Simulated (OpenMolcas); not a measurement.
# A workflow on C8H14 (allylcyclopentane)

Wanted: the energy (singlet C8H14, HF/ANO-RCC-MB), then the vertical excitations (singlet C8H14, CASSCF(6,6)/ANO-RCC-VDZP), then the excited states (singlet C8H14, CASPT2(6,6)/ANO-RCC-VDZP), then a single-point energy (singlet C8H14, CASPT2(6,6)/ANO-RCC-VDZP) of C8H14. 

The results are computed with OpenMolcas 26.06.

## (1) The molecule

C8H14: 22 atoms, total charge 0, spin state singlet. As SMILES, `C=CCC1CCCC1`. Geometry: relaxed at GFN2-xTB. This is one conformer, not always the lowest.

Some bond lengths: C1–C2 1.319 Å, C2–C3 1.495 Å, C3–C4 1.532 Å, C4–C5 1.530 Å, C5–C6 1.534 Å, C6–C7 1.541 Å, C4–C8 1.530 Å, C7–C8 1.531 Å, C1–H9 1.077 Å, C1–H10 1.078 Å, C2–H11 1.082 Å, C3–H12 1.092 Å, C3–H13 1.094 Å, C4–H14 1.095 Å, C5–H15 1.092 Å, C5–H16 1.089 Å. Some angles: C1–C2–C3 124.4°, C2–C3–C4 111.6°, C3–C4–C5 114.4°, C3–C4–C8 113.1°, C5–C4–C8 102.1°, C4–C5–C6 104.6°, C5–C6–C7 106.0°, C6–C7–C8 105.7°, C4–C8–C7 104.2°, C1–C2–H11 120.1°.

## (2) A single-point energy at HF/ANO-RCC-MB (DKH2) (run 1)

The input, input.xyz:

```xyz
22

C     -0.674580    -2.886470     1.821040
C     -1.022730    -2.003800     0.904310
C     -0.118480    -1.511520    -0.180190
C      0.276440    -0.047430     0.034630
C     -0.888500     0.940020    -0.053720
C     -0.222200     2.303030    -0.280210
C      1.165820     2.003240    -0.879800
C      1.228460     0.481550    -1.039410
H     -1.351140    -3.207290     2.594910
H      0.306660    -3.332240     1.832830
H     -2.014510    -1.571990     0.915110
H      0.786980    -2.121710    -0.208890
H     -0.624350    -1.603160    -1.145710
H      0.753430     0.046700     1.015840
H     -1.514870     0.679810    -0.909350
H     -1.511040     0.934890     0.839550
H     -0.820280     2.928490    -0.942060
H     -0.117070     2.833460     0.666470
H      1.949350     2.339240    -0.199990
H      1.315080     2.510730    -1.832070
H      2.240910     0.095050    -0.929770
H      0.856620     0.189390    -2.023520
```

The input, step1.inp:

```
* C8H14 Hartree-Fock

&GATEWAY
  Coord
  input.xyz
  Basis
  ANO-RCC-MB
  Group
  NoSym

&SEWARD

&SCF
  PrOrbitals
  1 1
```

The run is started by

```sh
$ export MOLCAS_MEM=1860
$ pymolcas step1.inp > step1.log
```

Output:

```text
--- Start Module: gateway ---
[...]
--- Stop Module: gateway /rc=_RC_ALL_IS_WELL_ ---
--- Start Module: seward ---
[...]
      Basis functions           54
--- Stop Module: seward /rc=_RC_ALL_IS_WELL_ ---
[...]
--- Start Module: scf ---
[...]
       Convergence after  10 Iterations
[...]
::    Total SCF energy                               -310.8492629124
[...]
      Total spin, S                                     0.0000000000
[...]
      Total electronic charge=   62.000000
      Total            charge=   -0.000000
[...]
      Dipole Moment (debye):
      Origin of the operator (angstrom)=   -0.0255   -0.0720    0.0326
                   X=  6.5235E-02               Y=  3.1022E-01               Z= -2.1774E-01           Total=  3.8458E-01
      Quadrupole Moment (debye*angstrom):
[...]
--- Stop Module: scf /rc=_RC_ALL_IS_WELL_ ---
[...]
```

Wall time 13 s (1 thread of Arm Neoverse V2, shared host); peak memory 0.41 GiB.

## (3) The excited states at CASSCF(6,6)/ANO-RCC-VDZP (DKH2, RICD fitting, 3 states averaged) (run 2)

input.xyz is that of step 2.

The input, step2.input:

```
&GATEWAY
  COORD
  input.xyz
  BASIS
  ANO-RCC-MB
  GROUP
  NoSym

&SEWARD

&RASSCF
  FILEORB
  $CurrDir/step1.ScfOrb
  ALTER
  6
  1 18 29
  1 19 30
  1 21 31
  1 32 37
  1 33 40
  1 34 53
  SPIN
  1
  NACTEL
  6 0 0
  INACTIVE
  28
  RAS2
  6
  CIROOT
  3 3 1
  ORBLISTING
  Nothing
>>> COPY $Project.RunFile RUNFIL1
>>> COPY $Project.RasOrb INPORB

&GATEWAY
  COORD
  input.xyz
  BASIS
  ANO-RCC-VDZP
  GROUP
  NoSym
  RICD

&SEWARD
>>> COPY $Project.RunFile RUNFIL2

&EXPBAS

&RASSCF
  FILEORB
  $Project.ExpOrb
  SPIN
  1
  NACTEL
  6 0 0
  INACTIVE
  28
  RAS2
  6
  CIROOT
  3 3 1
  ORBLISTING
  Nothing
```

The run is started by

```sh
$ export MOLCAS_MEM=1860
$ pymolcas step2.input > step2.log
```

Output:

```text
--- Start Module: gateway ---
[...]
--- Stop Module: gateway /rc=_RC_ALL_IS_WELL_ ---
[...]
      Basis functions           54
[...]
      Number of active orbitals                  6
[...]
      Spin quantum number                      0.0
[...]
      Active orbitals                            6
[...]
      Number of CSFs                           175
[...]
      Number of root(s) required                 3
[...]
      Convergence after 83 iterations
[...]
      printout of CI-coefficients larger than  0.05 for root  1
      energy=    -310.917605
      conf/sym  111111     Coeff  Weight
             1  222000  -0.96011 0.92180
            10  u2200d   0.15046 0.02264
            13  220020   0.06018 0.00362
            38  ud2u0d   0.07106 0.00505
            46  022002   0.18333 0.03361
[...]
      Natural orbitals and occupation numbers for root  1
      sym 1:   1.913239   1.985166   1.983746   0.017554   0.013675   0.086619
      Natural orbitals and occupation numbers for root  2
      sym 1:   1.979966   1.975630   1.041964   0.018298   0.006996   0.977147
      Natural orbitals and occupation numbers for root  3
      sym 1:   1.097825   1.954738   1.982073   0.044749   0.017710   0.902904
      ************************************************************************************************************************
      *                                                    Final results                                                     *
[...]
::    RASSCF root number  1 Total energy:   -310.91760519
::    RASSCF root number  2 Total energy:   -310.49136226
::    RASSCF root number  3 Total energy:   -310.48527253
[...]
      Basis functions          182
[...]
      Convergence after 22 iterations
[...]
      Natural orbitals and occupation numbers for root  1
      sym 1:   1.934971   1.987687   1.982365   0.018072   0.012010   0.064894
      Natural orbitals and occupation numbers for root  2
      sym 1:   1.090810   1.982025   1.967180   0.032042   0.017633   0.910310
      Natural orbitals and occupation numbers for root  3
      sym 1:   1.982166   1.971261   1.004487   0.018522   0.003993   1.019570
      ************************************************************************************************************************
      *                                                    Final results                                                     *
[...]
::    RASSCF root number  1 Total energy:   -311.34787646
::    RASSCF root number  2 Total energy:   -310.99133342
::    RASSCF root number  3 Total energy:   -310.94896510
[...]
      Total electronic charge=   62.000000
      Total            charge=   -0.000000
[...]
```

It took 81 s on 1 thread of Arm Neoverse V2, shared host; peak memory 0.41 GiB.

The roots found:

```csv
excited state,energy (eV)
1,9.702
2,10.855
```

## (4) The vertical excitations at CASPT2(6,6)/ANO-RCC-VDZP (DKH2, RICD fitting, ipea shift 0.25 Eh, pt2 variant MS, 3 states averaged) (run 3)

input.xyz is that of step 3.

The input, step3.input:

```
&gateway
coord=input.xyz
basis=ANO-RCC-VDZP
group=NoSym
ricd
&seward
&rasscf
fileorb=$CurrDir/step2.RasOrb
spin=1
nactel=6 0 0
inactive=28
ras2=6
ciroot=3 3 1
orblisting=Nothing
&caspt2
multistate=all
imaginary=0.2
&rassi
nrofjobiphs=1 all
iphnames
JOBMIX
ejob
```

The run is started by

```sh
$ export MOLCAS_MEM=1860
$ pymolcas step3.input > step3.log
```

Output:

```text
--- Start Module: gateway ---
[...]
--- Stop Module: gateway /rc=_RC_ALL_IS_WELL_ ---
[...]
      Basis functions          182
[...]
      Number of active orbitals                  6
[...]
      Spin quantum number                      0.0
[...]
      Active orbitals                            6
[...]
      Number of CSFs                           175
[...]
      Number of root(s) required                 3
[...]
      Convergence after  4 iterations
[...]
      printout of CI-coefficients larger than  0.05 for root  1
      energy=    -311.347877
      conf/sym  111111     Coeff  Weight
             1  222000  -0.97083 0.94252
            10  u2200d   0.10985 0.01207
            18  2udud0  -0.05949 0.00354
            38  ud2u0d   0.05174 0.00268
            46  022002   0.16149 0.02608
[...]
      Natural orbitals and occupation numbers for root  1
      sym 1:   1.934971   1.987688   1.982365   0.018072   0.012010   0.064894
      Natural orbitals and occupation numbers for root  2
      sym 1:   1.090823   1.982026   1.967179   0.032043   0.017633   0.910297
      Natural orbitals and occupation numbers for root  3
      sym 1:   1.982167   1.971262   1.004488   0.018522   0.003993   1.019569
      ************************************************************************************************************************
      *                                                    Final results                                                     *
[...]
::    RASSCF root number  1 Total energy:   -311.34787680
::    RASSCF root number  2 Total energy:   -310.99133367
[...]
      Total electronic charge=   62.000000
      Total            charge=   -0.000000
[...]
      Dipole Moment (debye):
      Origin of the operator (angstrom)=   -0.0255   -0.0720    0.0326
                   X= -7.9520E-02               Y= -9.2184E-02               Z=  4.9112E-01           Total=  5.0599E-01
      Quadrupole Moment (debye*angstrom):
[...]
--- Start Module: caspt2 ---
[...]
::    MS-CASPT2 Root  3     Total energy:   -312.09373661
[...]
--- Stop Module: caspt2 /rc=_RC_ALL_IS_WELL_ ---
[...]
::    RASSI State    1     Total energy:    -312.44878127320942
::    RASSI State    2     Total energy:    -312.14407138819695
::    RASSI State    3     Total energy:    -312.09373661155905
[...]
  SPIN-FREE ENERGIES:
  (Shifted by EMIN (a.u.) =       -312.4487812732)
 SF State       Relative EMIN(au)   Rel lowest level(eV)    D:o, cm**(-1)
     1             0.0000000000        0.0000000000              0.0000
     2             0.3047098850        8.2915783740          66876.0897
     3             0.3550446617        9.6612574227          77923.2962
[...]
```

It took 89 s on 1 thread of Arm Neoverse V2, shared host; peak memory 0.37 GiB.

The roots found:

```csv
excited state,energy (eV),strength
1,8.292,0.4379
2,9.661,0.0019
```

## (5) The distorted shape: the energy at CASPT2(6,6)/ANO-RCC-VDZP (DKH2, RICD fitting, ipea shift 0.25 Eh, pt2 variant SS) (run 4)

The input, step4.input:

```
&GATEWAY
COORD
22
angstrom
C       -0.773743      -2.843295       1.822120
C       -1.121893      -1.960625       0.905390
C       -0.217643      -1.468345      -0.179110
C        0.177277      -0.004255       0.035710
C       -0.987663       0.983195      -0.052640
C       -0.321363       2.346205      -0.279130
C        1.066657       2.046415      -0.878720
C        1.129297       0.524725      -1.038330
H       -1.450303      -3.164115       2.595990
H        0.207497      -3.289065       1.833910
H       -2.014510      -1.571990       0.915110
H        0.687817      -2.078535      -0.207810
H       -0.723513      -1.559985      -1.144630
H        0.654267       0.089875       1.016920
H       -1.614033       0.722985      -0.908270
H       -1.610203       0.978065       0.840630
H       -0.919443       2.971665      -0.940980
H       -0.216233       2.876635       0.667550
H        1.850187       2.382415      -0.198910
H        1.215917       2.553905      -1.830990
H        2.141747       0.138225      -0.928690
H        0.757457       0.232565      -2.022440
BASIS
ANO-RCC-VDZP
GROUP
NoSym
RICD
&SEWARD
&RASSCF
FILEORB
$CurrDir/step2.RasOrb
SPIN
1
NACTEL
6 0 0
INACTIVE
28
RAS2
6
ORBLISTING
Nothing
&CASPT2
IMAGINARY
0.2
&RASSI
NROFJOBIPHS
1 all
IPHNAMES
JOBMIX
EJOB
```

The run is started by

```sh
$ export MOLCAS_MEM=1860
$ pymolcas step4.input > step4.log
```

Output:

```text
--- Start Module: gateway ---
[...]
--- Stop Module: gateway /rc=_RC_ALL_IS_WELL_ ---
[...]
      Basis functions          182
[...]
      Number of active orbitals                  6
[...]
      Spin quantum number                      0.0
[...]
      Active orbitals                            6
[...]
      Number of CSFs                           175
[...]
      Number of root(s) required                 1
[...]
      Convergence after 13 iterations
[...]
      printout of CI-coefficients larger than  0.05 for root  1
      energy=    -311.356859
      conf/sym  111111     Coeff  Weight
             1  222000  -0.97473 0.95010
            11  220200   0.05670 0.00321
            38  ud2u0d   0.05640 0.00318
            46  022002   0.16363 0.02678
      Natural orbitals and occupation numbers for root  1
      sym 1:   1.933859   1.984294   1.980593   0.018982   0.016095   0.066177
      ************************************************************************************************************************
      *                                                    Final results                                                     *
[...]
::    RASSCF root number  1 Total energy:   -311.35685917
[...]
      Total electronic charge=   62.000000
      Total            charge=   -0.000000
[...]
      Dipole Moment (debye):
      Origin of the operator (angstrom)=   -0.1238   -0.0292    0.0337
                   X=  3.0360E-02               Y=  2.4900E-01               Z= -1.3796E-01           Total=  2.8628E-01
      Quadrupole Moment (debye*angstrom):
[...]
--- Start Module: caspt2 ---
[...]
      E2 (Variational):          -1.0821105083
      Total energy:            -312.4389696809
[...]
      Reference weight:           0.73351
[...]
::    CASPT2 Root  1     Total energy:   -312.43896968
[...]
--- Stop Module: caspt2 /rc=_RC_ALL_IS_WELL_ ---
[...]
--- Start Module: rassi ---
[...]
 ###    WARNING: EJOB used when HEFF is available, possible                  ###
 ###    extra interaction between states is ignored!                         ###
 ###############################################################################
[...]
::    RASSI State    1     Total energy:    -312.43896968093691
[...]
  SPIN-FREE ENERGIES:
  (Shifted by EMIN (a.u.) =       -312.4389696809)
 SF State       Relative EMIN(au)   Rel lowest level(eV)    D:o, cm**(-1)
     1             0.0000000000        0.0000000000              0.0000
[...]
--- Stop Module: rassi /rc=_RC_ALL_IS_WELL_ ---
[...]
```

It took 64 s on 1 thread of Arm Neoverse V2, shared host; peak memory 0.33 GiB.

## (6) Overview of the runs

```csv
run,level,integral approximation,task,partner,energy (Eh),dipole moment (D) of the reference,wall time
1,HF/ANO-RCC-MB (DKH2),none,energy,base,-310.849263,0.38,13 s
2,"CASSCF(6,6)/ANO-RCC-VDZP (DKH2, RICD fitting, 3 states averaged)",RICD,excited,base,-311.347876,0.38,81 s
3,"CASPT2(6,6)/ANO-RCC-VDZP (DKH2, RICD fitting, ipea shift 0.25 Eh, pt2 variant MS, 3 states averaged)",RICD,excited,base,-312.448781,0.38,89 s
4,"CASPT2(6,6)/ANO-RCC-VDZP (DKH2, RICD fitting, ipea shift 0.25 Eh, pt2 variant SS)",RICD,energy,C2–H11 0.97 Å,–,–,64 s
```

## (7) Outcome

| quantity | value |
| --- | --- |
| run 3, CASPT2(6,6)/ANO-RCC-VDZP: energy of the lowest of 3 roots | -312.44878 Eh |
| run 3, CASPT2(6,6)/ANO-RCC-VDZP: dipole moment (CASSCF density) | 0.38 D |
| run 3, CASPT2(6,6)/ANO-RCC-VDZP: lowest excitation energy within this active space | 8.29 eV |

In run 1 the basis is minimal, so the values are rough. All runs together took 4.1 min, the longest 89 s. 1 of the 4 runs ended normally but are set aside, since settings or state are in doubt.
